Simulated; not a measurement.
**LuSi2 (AlB2 type): a single-point run**

The task is a single-point run on LuSi2 (AlB2 type). The structure is shown as the input types it.

Computed with an electronic-structure code (DFT PBE, scalar-relativistic, plane waves, PAW, unless a step's input says otherwise).

2 further runs of the same task are left out: 2 set aside as unsound or not needed.

## Step 1: Starting point

It takes space group P6/mmm (No. 191, hexagonal). The conventional cell has a = 3.964 Å, b = 3.964 Å, c = 3.624 Å, α = 90.00°, β = 90.00°, γ = 120.00°. Lu (site symmetry 6/mmm) has 12 Si at 2.92 Å as nearest neighbours. Around Si (site symmetry -6m2) lie 3 Si at 2.29 Å and 6 Lu at 2.92 Å.

Coordinates:

```cif
data_structure
_symmetry_space_group_name_H-M 'P6/mmm'
_symmetry_Int_Tables_number 191
_cell_length_a 3.9644
_cell_length_b 3.9644
_cell_length_c 3.6239
_cell_angle_alpha 90.000
_cell_angle_beta 90.000
_cell_angle_gamma 120.000
_cell_volume 49.32
loop_
_atom_site_label
_atom_site_type_symbol
_atom_site_symmetry_multiplicity
_atom_site_Wyckoff_symbol
_atom_site_fract_x
_atom_site_fract_y
_atom_site_fract_z
_atom_site_occupancy
Lu1 Lu 1 a 0.00000 0.00000 0.00000 1
Si1 Si 2 d 0.33333 0.66667 0.50000 1
```

## Step 2: The run

input.yaml reads:

```yaml
crystal:
  lattice:
    - [3.964354900383, -5.290299294742e-11, 0.0]
    - [-1.982177450146, 3.433232053376, 0.0]
    - [0.0, 0.0, 3.623879920948]
  atoms:
    - { symbol: Lu, position: [-5.328303544685e-35, 1.104638601169e-34, 0.0] }
    - { symbol: Si, position: [0.3333333333333, 0.6666666666667, 0.5] }
    - { symbol: Si, position: [0.6666666666667, 0.3333333333333, 0.5] }
basis:
  ecutwfc: 420
  ecutrho_ratio: 4
kpoints:
  mp_grid: { grid: [8, 8, 6] }
hamiltonian:
  xc: pbe
scf:
  occupations: { method: gaussian, width: 0.05 }
  max_iter: 100
output:
  forces: true
  stress: true
ENCUT: 400
```

The run is started by

```
$ dft run input.yaml --threads 4 --pin off --max-ram 6144MiB --backend cpu --events-out ev --progress --plain --runs-dir out
```

Log:

```text
Error: YAML parse error: error: line 23 column 1: unknown field `ENCUT`, expected one of crystal, accuracy, basis, kpoints, hamiltonian, magnetization, projection, total_charge, correlation, batch, efield, external_charges, scf, relax, neb, saddle, md, ramp, phonons, dielectric, real_time, elastic, magnetic_configurations, gw, evaluate, workflow, output, checkpoint, execution
  --> <input>:23:1
   |
21 |   forces: true
22 |   stress: true
23 | ENCUT: 400
   | ^ unknown field `ENCUT`, expected one of crystal, accuracy, basis, kpoints, hamiltonian, magnetization, projection, total_charge, correlation, batch, efield, external_charges, scf, relax, neb, saddle, md, ramp, phonons, dielectric, real_time, elastic, magnetic_configurations, gw, evaluate, workflow, output, checkpoint, execution
```

Run time: 0.02 s. Hardware: 4 threads of Intel Xeon 6975P-C (Granite Rapids), shared host; peak memory 0.03 GiB.

## Step 3: What went wrong

The program refused the input before any cycle. It says: «line 23 column 1: unknown field `ENCUT`, expected one of crystal, accuracy, basis, kpoints, hamiltonian, magnetization, ...»

A setting was typed under another program's name, or in the wrong section.

Fix: take the foreign keyword out.

## Step 4: Results

| quantity | value |
| --- | --- |
| ending | refused |
| cause | a key that the program doesn't have there |

What this shows: No usable result came of this input.
